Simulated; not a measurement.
# SnSe2 (1T monolayer type, one sheet): from bands to localised orbitals, part 3 of 4

Where do the localised orbitals of SnSe2 (1T monolayer type, one sheet) sit, how far are they spread, and how do the settings change that? The runs, in order: PBE, anion s p, 6×6×1; PBE, anion s p, 12×12×1; PBE, anion p, 6×6×1; PBE, all s p, disentangled, 6×6×1; PBE, cation s and anion p, disentangled, 6×6×1; r2SCAN, anion s p, 6×6×1; r2SCAN, all s p, disentangled, 6×6×1; r2SCAN, anion p, 6×6×1; PBE with spin-orbit coupling, anion s p, 6×6×1 (level, trial orbitals, Wannier mesh).

Plane waves, PAW; one sheet in a cell with vacuum, so ε is a mean over the cell's height; no spin-orbit coupling unless a run is so named. The steps go on from the part before.

**6. PBE, cation s and anion p, disentangled, 6×6×1**

File input.yaml:

```yaml
crystal:
  lattice:
    - [3.8351924916, 0.0, 0.0]
    - [-1.9175962458, 3.3213741261, 0.0]
    - [0.0, 0.0, 30.0650267632]
  atoms:
    - { symbol: Sn, position: [0.0, 0.0, 0.2993511388] }
    - { symbol: Se, position: [0.3333333333, 0.6666666667, 0.3516920296] }
    - { symbol: Se, position: [0.6666666667, 0.3333333333, 0.247010248] }
  periodic: [true, true, false]
kpoints:
  mp_grid: { grid: [6, 6, 1] }
  band_path:
    path:
      - [0, 0, 0]
      - [0.5, 0, 0]
      - [0.3333333333333, 0.3333333333333, 0]
      - [0, 0, 0]
    npoints: 10
hamiltonian:
  xc: pbe
scf:
  occupations: { method: fixed }
  n_extra_bands: 7
output:
  forces: false
  stress: false
  eigenvalues: true
  wannier:
    kmesh: [6, 6, 1]
    projections: [{ species: Sn, l: s, shell: 5 }, { species: Se, l: p, shell: 4 }]
    minimise: true
    write_hr: true
    conv_tol: 1.0e-08
    max_iter: 3000
    disentanglement: { window: [-16.04, 6.81], frozen_window: [-13.04, -4.39] }
```

Run with:

```bash
$ dft run input.yaml --threads 4 --pin off --max-ram 5529MiB --backend cpu --events-out ev --progress --plain --runs-dir out
```

Output (excerpt; [...] marks lines left out):

```text
Warning: RAYON_NUM_THREADS=4 ignored (pool sized by the plan → 4); use --threads N
scf.n_extra_bands = 7 over 23 filled bands (N_el = 46.0): the run solves 30 bands
[...]
Pseudopotentials: kind: paw
Pseudopotential: Sn, paw, valence charge 14, recommended cutoff 420 eV (normal), Sn.paw
Pseudopotential: Se, paw, valence charge 16, recommended cutoff 420 eV (normal), Se.paw
Functional definition: PBE
[...]
Crystal: 3 atoms, lattice volume = 382.972 Å³
[...]
SCF converged after 6 iterations
Free energy (F): -16963.360134 eV
[...]
E sigma→0 (E₀):  -16963.360134 eV
Fermi energy:    -6.038783 eV
[...]
--- Band table (eV; the first three rows and the last of 7) ---
[...]
  ° read free of the cell's end (the report's vacuum.weakly_bound_levels)
Wannier search: line search 1 of at most 3000: gauge-dependent spread (as the search counts it) 0.6151069 Å², largest recent change 3.9e-1 Å² and fall left 1.4e-4 Å² against conv_tol 1.0e-8 Å², 0 stops escaped
```

Run time: 47 s. Hardware: 4 threads of Arm Neoverse N1, shared host; peak memory 0.81 GiB.

The windows are typed on the program's own energy scale, on which the last band filled by count tops at -6.03 eV.

The head of wannier.spreads.toml:

```toml
omega_i_ang2 = 17.409850103054232
omega_d_ang2 = 0.00830163640007633
omega_od_ang2 = 0.5788639917484408
omega_total_ang2 = 17.99701573120275
least_projectability = 0.4216267707478585
b_vectors_match_mmn = true
n_iter = 25
converged = true
rejected_fitted_steps = 0
dis_converged = true
dis_n_iter = 97
dis_n_moved = 0
dis_level_miss = 0.008828442166138106
```

The functions (centres in Å, on-site energies from the top of the filled bands):

| n | x | y | z | spread (Å²) | on-site (eV) | nearest atoms | distance (Å) |
| --- | --- | --- | --- | --- | --- | --- | --- |
| 1 | 0.000 | 0.000 | 9.000 | 3.120 | -2.056 | Sn1 | 0.00 |
| 2 | -0.111 | 2.278 | 10.383 | 2.479 | -1.932 | Se2 | 0.23 |
| 3 | 0.111 | 2.278 | 10.383 | 2.479 | -1.932 | Se2 | 0.23 |
| 4 | 0.000 | 2.086 | 10.383 | 2.479 | -1.932 | Se2 | 0.23 |
| 5 | 2.028 | 1.043 | 7.617 | 2.479 | -1.932 | Se3 | 0.23 |
| 6 | 1.807 | 1.043 | 7.617 | 2.479 | -1.932 | Se3 | 0.23 |
| 7 | 1.918 | 1.235 | 7.617 | 2.479 | -1.932 | Se3 | 0.23 |

The largest hoppings ⟨m, 0|H|n, R⟩, one of each Hermitian pair (signs follow the phases of the functions):

| m | n | R | distance (Å) | t (eV) |
| --- | --- | --- | --- | --- |
| 2 | 1 | 0 1 0 | 2.50 | 1.647 |
| 3 | 1 | 1 1 0 | 2.50 | -1.647 |
| 1 | 6 | 0 0 0 | 2.50 | 1.647 |
| 7 | 1 | 1 1 0 | 2.50 | -1.647 |
| 5 | 1 | 1 0 0 | 2.50 | -1.647 |
| 1 | 4 | 0 0 0 | 2.50 | 1.647 |
| 3 | 6 | 1 1 0 | 5.01 | -0.518 |
| 7 | 4 | 1 1 0 | 5.01 | -0.518 |
| 5 | 2 | 1 -1 0 | 5.01 | -0.518 |
| 4 | 7 | 0 0 0 | 3.47 | 0.425 |
| 2 | 5 | 0 1 0 | 3.47 | 0.425 |
| 7 | 4 | 1 0 0 | 3.47 | 0.425 |
| 5 | 2 | 1 0 0 | 3.47 | 0.425 |
| 3 | 6 | 0 1 0 | 3.47 | 0.425 |

Interpolated bands at the corners of the path, eV from the top of the filled bands:

| point | e1 | e2 | e3 | e4 | e5 | e6 | e7 |
| --- | --- | --- | --- | --- | --- | --- | --- |
| Γ | -5.53 | -1.05 | -0.49 | -0.49 | -0.09 | -0.09 | 1.62 |
| M | -6.99 | -4.37 | -2.26 | -2.25 | -0.67 | -0.32 | 0.84 |
| K | -7.12 | -3.63 | -3.63 | -3.25 | -0.80 | -0.80 | 2.00 |
| Γ | -5.53 | -1.05 | -0.49 | -0.49 | -0.09 | -0.09 | 1.62 |

Along the path each interpolated band stays within 0.00, 0.02, 0.02, 0.01, 0.04, 0.02, 0.14 eV of the nearest computed level, from the lowest band up; bands outside the frozen window needn't match, and between the mesh's points a coarse mesh lets the others stray too.

**7. r2SCAN, anion s p, 6×6×1**

input.yaml, as its differences from that of step 6:

```diff
@@ -20,6 +20,6 @@
 hamiltonian:
-  xc: pbe
+  xc: r2scan
 scf:
   occupations: { method: fixed }
-  n_extra_bands: 7
+  n_extra_bands: 6
 output:
@@ -30,3 +30,3 @@
     kmesh: [6, 6, 1]
-    projections: [{ species: Sn, l: s, shell: 5 }, { species: Se, l: p, shell: 4 }]
+    projections: [{ species: Se, l: s, shell: 4 }, { species: Se, l: p, shell: 4 }]
     minimise: true
@@ -35,2 +35,5 @@
     max_iter: 3000
-    disentanglement: { window: [-16.04, 6.81], frozen_window: [-13.04, -4.39] }
+  write_density: true
+  write_potential: true
+  elf: true
+  volumetric_format: npy
```

Run with:

```bash
$ dft run input.yaml --threads 4 --pin off --max-ram 5529MiB --backend cpu --events-out ev --progress --plain --runs-dir out
```

Output (excerpt; [...] marks lines left out):

```text
Warning: RAYON_NUM_THREADS=4 ignored (pool sized by the plan → 4); use --threads N
scf.n_extra_bands = 6 over 23 filled bands (N_el = 46.0): the run solves 29 bands
[...]
[... 1 set-up line as earlier in the session ...]
Pseudopotential: Sn, paw, valence charge 14, recommended cutoff 500 eV (meta_gga), Sn.paw
Pseudopotential: Se, paw, valence charge 16, recommended cutoff 500 eV (meta_gga), Se.paw
Functional definition: r2SCAN
[...]
Crystal: 3 atoms, lattice volume = 382.972 Å³
Basis set: ecut = 500 eV, 9595 PW (Γ), exchange–correlation on 120×120×900 points (64 copies of the dense FFT grid, shifted against one another)
[...]
WARN: The output density's exchange-correlation potential varies sharply where the density is thin. Do not read a vacuum level from v_tot or v_xc, or from such a field of the output density. On a cell that repeats whose density bears no net charge and no dipole along the vacuum's axis use [...]
SCF converged after 7 iterations
Free energy (F): -16996.109732 eV
[...]
E sigma→0 (E₀):  -16996.109732 eV
Fermi energy:    -6.368409 eV
[...]
--- Band table (eV; the first three rows and the last of 7) ---
[...]
  ° read free of the cell's end (the report's vacuum.weakly_bound_levels)
Wannier search: line search 1 of at most 3000: gauge-dependent spread (as the search counts it) 4.4954518 Å², largest recent change 1.1e0 Å² and fall left 1.2e-1 Å² against conv_tol 1.0e-8 Å², 0 stops escaped
```

Run time: 23 s. Hardware: 4 threads of Arm Neoverse N1, shared host; peak memory 1.4 GiB.

wannier.win names the bands that the functions span: 16-23 (counted from 1; 23 are filled).

The head of wannier.spreads.toml:

```toml
omega_i_ang2 = 12.970374082813578
omega_d_ang2 = 0.020754911013517608
omega_od_ang2 = 1.520431969493129
omega_total_ang2 = 14.511560963320225
least_projectability = 0.598405914315455
b_vectors_match_mmn = true
n_iter = 29
converged = true
rejected_fitted_steps = 1
```

The functions (centres in Å, on-site energies from the top of the filled bands):

| n | x | y | z | spread (Å²) | on-site (eV) | nearest atoms | distance (Å) |
| --- | --- | --- | --- | --- | --- | --- | --- |
| 1 | 0.000 | 2.214 | 10.977 | 1.614 | -5.629 | Se2 | 0.40 |
| 2 | 1.918 | 1.107 | 7.023 | 1.614 | -5.629 | Se3 | 0.40 |
| 3 | -0.636 | 2.581 | 10.080 | 1.881 | -4.900 | Se2 | 0.88 |
| 4 | 0.636 | 2.581 | 10.080 | 1.881 | -4.900 | Se2 | 0.88 |
| 5 | 0.000 | 1.480 | 10.080 | 1.881 | -4.900 | Se2 | 0.88 |
| 6 | 2.553 | 0.740 | 7.920 | 1.881 | -4.900 | Se3 | 0.88 |
| 7 | 1.282 | 0.740 | 7.920 | 1.881 | -4.900 | Se3 | 0.88 |
| 8 | 1.918 | 1.841 | 7.920 | 1.881 | -4.900 | Se3 | 0.88 |

Along the path each interpolated band stays within 0.01, 0.00, 0.02, 0.05, 0.04, 0.02, 0.04, 0.02 eV of the nearest computed level, from the lowest band up.

**8. r2SCAN, all s p, disentangled, 6×6×1**

input.yaml, as its differences from that of step 7:

```diff
@@ -23,3 +23,3 @@
   occupations: { method: fixed }
-  n_extra_bands: 6
+  n_extra_bands: 12
 output:
@@ -30,3 +30,7 @@
     kmesh: [6, 6, 1]
-    projections: [{ species: Se, l: s, shell: 4 }, { species: Se, l: p, shell: 4 }]
+    projections:
+      - { species: Se, l: s, shell: 4 }
+      - { species: Se, l: p, shell: 4 }
+      - { species: Sn, l: s, shell: 5 }
+      - { species: Sn, l: p, shell: 5 }
     minimise: true
@@ -35,5 +39,2 @@
     max_iter: 3000
-  write_density: true
-  write_potential: true
-  elf: true
-  volumetric_format: npy
+    disentanglement: { window: [-32.37, 10.77], frozen_window: [-14.37, -3.73] }
```

Run with:

```bash
$ dft run input.yaml --threads 4 --pin off --max-ram 5529MiB --backend cpu --events-out ev --progress --plain --runs-dir out
```

Output:

```text
Warning: RAYON_NUM_THREADS=4 ignored (pool sized by the plan → 4); use --threads N
scf.n_extra_bands = 12 over 23 filled bands (N_el = 46.0): the run solves 35 bands
[... 5 set-up lines as earlier in the session ...]
  parameter k0 = 0.174
  parameter k1 = 0.065
  parameter a1 = 4.9479
  exchange = r2scan_x(k0 = k0, k1 = k1, a1 = a1)
  correlation = r2scan_c
Crystal: 3 atoms, lattice volume = 382.972 Å³
Basis set: ecut = 500 eV, 9595 PW (Γ), exchange–correlation on 120×120×900 points (64 copies of the dense FFT grid, shifted against one another)
Bands: 35, of which v1, the nominal top of the filled ones, is band 23 counted from 1 (22 counted from 0)
[... 2 set-up lines as earlier in the session ...]
k-points: 7 of 36
[... 3 set-up lines as earlier in the session ...]
PAW frozen core: Sn, regenerated for the run's functional (the file was generated under x = pbe(κ = 0.804, μ = 0.2195149727645171), c = pbe(β = 0.06672455060314922))
PAW frozen core: Se, regenerated for the run's functional (the file was generated under x = pbe(κ = 0.804, μ = 0.2195149727645171), c = pbe(β = 0.06672455060314922))
PAW one-centre angular grid: Sn, 590 points (default); XC on 249 of its mesh's 2787 points in the sphere
PAW one-centre angular grid: Se, 590 points (default); XC on 160 Gauss nodes
[... 2 set-up lines as earlier in the session ...]
Functional: x = r2scan, c = r2scan; τ floored in thin density (d = 2e-4 eV/Å³)
SCF iter   1: F=—  HF=-16996.096335 eV  |F-HF|=—  |Δ(HF+E_count)|=         —  Δρ=2.72e-3  dr2=5.03e-2  dr2_τ=6.91e-3  ethr=1.77e-3  ⟨swp⟩=6.6  Hψ=988  notcnv=0  defer=68
preconditioner: auto → Resta (q_TF=auto, 1.916 Å⁻¹)  ε∞=1.4  [insulator: Δε(μ)=1.172 eV  Ē_g=12.762 eV  n_scr=36 (ndim 8)  ℏωp=7.6 eV  f_vac=0.774  ε∞_Penn≈1.4  vacuum switching on, ρ_ref=1.2e-2 e/Å³]
SCF iter   2: F=—  HF=-16996.109919 eV  |F-HF|=—  |Δ(HF+E_count)|=   1.36e-2  Δρ=1.30e-3  dr2=8.07e-3  dr2_τ=3.43e-4  ethr=1.09e-4  ⟨swp⟩=4.7  Hψ=602  notcnv=0  defer=69
SCF iter   3: F=—  HF=-16996.109283 eV  |F-HF|=—  |Δ(HF+E_count)|=   6.36e-4  Δρ=7.16e-4  dr2=1.27e-3  dr2_τ=1.91e-5  ethr=1.75e-5  ⟨swp⟩=3.9  Hψ=306  notcnv=0  defer=69
SCF iter   4: F=—  HF=-16996.109772 eV  |F-HF|=—  |Δ(HF+E_count)|=   4.89e-4  Δρ=1.98e-4  dr2=8.15e-5  dr2_τ=1.40e-6  ethr=2.77e-6  ⟨swp⟩=3.6  Hψ=362  notcnv=0  defer=70
SCF iter   5: F=—  HF=-16996.109729 eV  |F-HF|=—  |Δ(HF+E_count)|=   4.27e-5  Δρ=4.23e-5  dr2=4.55e-6  dr2_τ=1.33e-7  ethr=1.77e-7  ⟨swp⟩=3.1  Hψ=462  notcnv=0  defer=70
SCF iter   6: F=—  HF=-16996.109732 eV  |F-HF|=—  |Δ(HF+E_count)|=   2.86e-6  Δρ=1.06e-5  dr2=6.87e-7  dr2_τ=2.49e-8  ethr=9.90e-9  ⟨swp⟩=2.9  Hψ=411  notcnv=0  defer=69
SCF iter   7: F=-16996.109732 eV  HF=-16996.109732 eV  |F-HF|=1.92e-9  |Δ(HF+E_count)|=   1.68e-7  Δρ=2.37e-6  dr2=1.96e-8  dr2_τ=4.61e-10  ethr=2.17e-10  ⟨swp⟩=19.9  Hψ=2172  notcnv=0
SCF 1 converged in 7 iterations: F = -16996.109732 eV  dr2 = 1.96e-8
NSCF: frozen V_eff on 31 k-points
NSCF: frozen V_eff on 10 k-points
the Wannier pass solved 10 of the 36 points of its mesh, and has the states at the others by symmetry: states obtained by the crystal's operations at points that were solved too leave a residual of 4.44e-13 eV (read by the count's bands and the next), within 6.67e-6 eV
NSCF: frozen V_eff on 10 k-points
the Wannier pass solved 10 of the 36 points of its mesh, and has the states at the others by symmetry: states obtained by the crystal's operations at points that were solved too leave a residual of 7.00e-13 eV (read by the count's bands and the next), within 6.67e-6 eV
NSCF: frozen V_eff on 10 k-points
the Wannier pass solved 10 of the 36 points of its mesh, and has the states at the others by symmetry: states obtained by the crystal's operations at points that were solved too leave a residual of 4.97e-13 eV (read by the count's bands and the next), within 6.67e-6 eV
SCF converged after 7 iterations
Free energy (F): -16996.109732 eV
Harris-Foulkes:  -16996.109732 eV  (|F-HF|=1.92e-9)
Internal energy: -16996.109732 eV  (E = F + TS)
E sigma→0 (E₀):  -16996.109732 eV
Fermi energy:    -6.368352 eV
--- Per-component energies (eV) ---
  E_band       = -1539.033335
  E_kinetic    = 424.163248
  E_local      = -94564.461174  (includes V_loc(G=0)·N_el)
  E_nonlocal   = -1222.037753
  E_hartree    = 47039.386764
  E_xc         = -569.163437
  E_vxc        = -313.536802  (∫ρ·V_xc dr)
  E_paw        = -8015.064756  (= ΣΔE_a)
  E_vpaw       = 41.038093  (= ΣTr[D̂ρ^β])
  E_aug_tail   = -0.000421  (compensation charges beyond the density's cutoff)
  E_vtau       = 17.036509  (kinetic-family band-sum trace: ∫τ·v_τ [+ j·A + Jᵃ·Aᵃ] dr)
  E_ewald      = 39913.862019
  E_core_change = -2.794221  (= ΣΔE_core)
  E_smearing   = -0.000000  (= −TS)
  E_closure    = 0.000000  (closes the sum)
  Σ components = -16996.109732   (vs F -16996.109732, Δ=0.00e0)
--- Band table (eV; the first three rows and the last of 7) ---
  k-point 0: bands = ["-53.7369", "-53.7369", "-53.7368", "-53.7368", "-53.7058", "-53.7058", "-53.7054", "-53.7054", "-53.6924", "-53.6923", "-28.1920", "-28.1920", "-28.1491", "-28.1397", "-28.1397", "-20.3602", "-18.9365", "-11.8975", "-7.4292", "-6.8674", "-6.8674", "-6.4550", "-6.4550", "-4.3206", "-2.7264", "-1.3192 (-1.3192°)", "-1.3192 (-1.3192°)", "-0.0287 (-0.0637°)", "-0.0022 (-0.0462°)", "0.7896", "0.8367", "2.1202", "2.2654", "3.1023", "3.1023"]
  k-point 1: bands = ["-53.7368", "-53.7368", "-53.7367", "-53.7367", "-53.7058", "-53.7058", "-53.7055", "-53.7054", "-53.6923", "-53.6922", "-28.2043", "-28.1830", "-28.1470", "-28.1408", "-28.1385", "-20.0884", "-18.7516", "-12.0078", "-8.5773", "-7.5765", "-7.5548", "-7.2620", "-6.3684", "-3.7403", "-1.9380", "-0.8494 (-0.8494°)", "-0.7330 (-0.7329°)", "0.2549 (0.2380°)", "0.4944", "1.0463", "1.2858", "1.6937", "2.6044", "2.6330", "3.1029"]
  k-point 2: bands = ["-53.7368", "-53.7368", "-53.7364", "-53.7364", "-53.7059", "-53.7058", "-53.7056", "-53.7055", "-53.6922", "-53.6921", "-28.2328", "-28.1717", "-28.1573", "-28.1291", "-28.1245", "-19.3745", "-18.3960", "-12.7766", "-10.2083", "-8.6065", "-8.3618", "-7.0504", "-6.5652", "-4.6969", "-1.5923", "-0.3293 (-0.3293°)", "-0.0960 (-0.0960°)", "0.6149 (0.6150°)", "1.3512 (1.3386°)", "1.6626", "2.1966", "2.4727", "3.4563", "3.7093", "4.0992"]
  k-point 6: bands = ["-53.7365", "-53.7364", "-53.7364", "-53.7364", "-53.7060", "-53.7057", "-53.7057", "-53.7055", "-53.6920", "-53.6920", "-28.2097", "-28.2097", "-28.1396", "-28.1396", "-28.1189", "-18.3783", "-18.3783", "-13.5750", "-10.0570", "-10.0570", "-9.6820", "-7.1687", "-7.1687", "-4.1272", "-0.4349", "-0.4349", "0.8817", "2.3960", "3.0394 (3.0394°)", "3.0394 (3.0394°)", "3.1864 (3.1863°)", "4.2714", "4.2714", "4.5924", "4.5924"]
  ° read free of the cell's end (the report's vacuum.weakly_bound_levels)
Wannier search: line search 1 of at most 3000: gauge-dependent spread (as the search counts it) 7.1762681 Å², largest recent change 1.7e0 Å² and fall left 4.5e-3 Å² against conv_tol 1.0e-8 Å², 0 stops escaped
```

Run time: 80 s. Hardware: 4 threads of Arm Neoverse N1, shared host; peak memory 1.4 GiB.

The windows are typed on the program's own energy scale, on which the last band filled by count tops at -6.36 eV.

The head of wannier.spreads.toml:

```toml
omega_i_ang2 = 14.695551216347752
omega_d_ang2 = 0.015352143163719004
omega_od_ang2 = 3.2428111460591422
omega_total_ang2 = 17.953714505570613
least_projectability = 0.8532984310265578
b_vectors_match_mmn = true
n_iter = 78
converged = true
rejected_fitted_steps = 1
dis_converged = true
dis_n_iter = 221
dis_n_moved = 0
```

The functions (centres in Å, on-site energies from the top of the filled bands):

| n | x | y | z | spread (Å²) | on-site (eV) | nearest atoms | distance (Å) |
| --- | --- | --- | --- | --- | --- | --- | --- |
| 1 | 0.000 | 2.214 | 10.043 | 1.282 | -3.382 | Se2 | 0.53 |
| 2 | 1.918 | 1.107 | 7.957 | 1.286 | -3.348 | Se3 | 0.53 |
| 3 | -0.483 | 1.936 | 10.768 | 1.315 | -2.777 | Se2 | 0.59 |
| 4 | 0.483 | 1.936 | 10.768 | 1.315 | -2.777 | Se2 | 0.59 |
| 5 | 0.000 | 2.771 | 10.768 | 1.315 | -2.777 | Se2 | 0.59 |
| 6 | 2.400 | 1.386 | 7.232 | 1.314 | -2.783 | Se3 | 0.59 |
| 7 | 1.435 | 1.386 | 7.232 | 1.314 | -2.783 | Se3 | 0.59 |
| 8 | 1.918 | 0.550 | 7.232 | 1.314 | -2.783 | Se3 | 0.59 |
| 9 | -0.190 | -0.562 | 8.792 | 1.874 | 1.026 | Sn1 | 0.63 |
| 10 | 0.000 | 0.000 | 9.628 | 1.877 | 1.038 | Sn1 | 0.63 |
| 11 | 0.582 | 0.116 | 8.792 | 1.874 | 1.026 | Sn1 | 0.63 |
| 12 | -0.392 | 0.446 | 8.792 | 1.874 | 1.026 | Sn1 | 0.63 |

Along the path each interpolated band stays within 0.15, 0.11, 0.01, 0.01, 0.01, 0.01, 0.02, 0.02, 0.02, 0.54, 0.48, 1.01 eV of the nearest computed level, from the lowest band up; bands outside the frozen window needn't match, and between the mesh's points a coarse mesh lets the others stray too.

Misses of an eV or more mean that the model does not follow those bands.

**9. r2SCAN, anion p, 6×6×1**

input.yaml, as its differences from that of step 8:

```diff
@@ -23,3 +23,3 @@
   occupations: { method: fixed }
-  n_extra_bands: 12
+  n_extra_bands: 6
 output:
@@ -30,7 +30,3 @@
     kmesh: [6, 6, 1]
-    projections:
-      - { species: Se, l: s, shell: 4 }
-      - { species: Se, l: p, shell: 4 }
-      - { species: Sn, l: s, shell: 5 }
-      - { species: Sn, l: p, shell: 5 }
+    projections: [{ species: Se, l: p, shell: 4 }]
     minimise: true
@@ -39,2 +35,5 @@
     max_iter: 3000
-    disentanglement: { window: [-32.37, 10.77], frozen_window: [-14.37, -3.73] }
+  write_density: true
+  write_potential: true
+  elf: true
+  volumetric_format: npy
```

Run with:

```bash
$ dft run input.yaml --threads 4 --pin off --max-ram 5529MiB --backend cpu --events-out ev --progress --plain --runs-dir out
```

Output (excerpt; [...] marks lines left out):

```text
Warning: RAYON_NUM_THREADS=4 ignored (pool sized by the plan → 4); use --threads N
scf.n_extra_bands = 6 over 23 filled bands (N_el = 46.0): the run solves 29 bands
[...]
[... 4 set-up lines as earlier in the session ...]
[...]
Crystal: 3 atoms, lattice volume = 382.972 Å³
Basis set: ecut = 500 eV, 9595 PW (Γ), exchange–correlation on 120×120×900 points (64 copies of the dense FFT grid, shifted against one another)
[...]
WARN: The output density's exchange-correlation potential varies sharply where the density is thin. Do not read a vacuum level from v_tot or v_xc, or from such a field of the output density. On a cell that repeats whose density bears no net charge and no dipole along the vacuum's axis use [...]
SCF converged after 7 iterations
Free energy (F): -16996.109732 eV
[...]
E sigma→0 (E₀):  -16996.109732 eV
Fermi energy:    -6.368409 eV
[...]
--- Band table (eV; the first three rows and the last of 7) ---
[...]
  ° read free of the cell's end (the report's vacuum.weakly_bound_levels)
Wannier search: line search 1 of at most 3000: gauge-dependent spread (as the search counts it) 0.8233115 Å², largest recent change 1.7e-1 Å² and fall left 6.2e-4 Å² against conv_tol 1.0e-8 Å², 0 stops escaped
```

It took 23 s on 4 threads of Arm Neoverse N1, shared host; peak memory 1.4 GiB.

wannier.win names the bands that the functions span: 18-23 (counted from 1; 23 are filled).

The head of wannier.spreads.toml:

```toml
omega_i_ang2 = 15.446315707428752
omega_d_ang2 = 0.017482730919425808
omega_od_ang2 = 0.5551186994122423
omega_total_ang2 = 16.018917137760422
least_projectability = 0.4977432193818594
b_vectors_match_mmn = true
n_iter = 26
converged = true
rejected_fitted_steps = 1
```

The functions (centres in Å, on-site energies from the top of the filled bands):

| n | x | y | z | spread (Å²) | on-site (eV) | nearest atoms | distance (Å) |
| --- | --- | --- | --- | --- | --- | --- | --- |
| 1 | -0.282 | 2.377 | 10.266 | 2.670 | -2.611 | Se2 | 0.45 |
| 2 | 0.282 | 2.377 | 10.266 | 2.670 | -2.611 | Se2 | 0.45 |
| 3 | 0.000 | 1.888 | 10.266 | 2.670 | -2.611 | Se2 | 0.45 |
| 4 | 2.200 | 0.944 | 7.734 | 2.670 | -2.611 | Se3 | 0.45 |
| 5 | 1.635 | 0.944 | 7.734 | 2.670 | -2.611 | Se3 | 0.45 |
| 6 | 1.918 | 1.433 | 7.734 | 2.670 | -2.611 | Se3 | 0.45 |

Along the path each interpolated band stays within 0.00, 0.05, 0.04, 0.02, 0.04, 0.02 eV of the nearest computed level, from the lowest band up.

(Continued in part 4 of 4.)
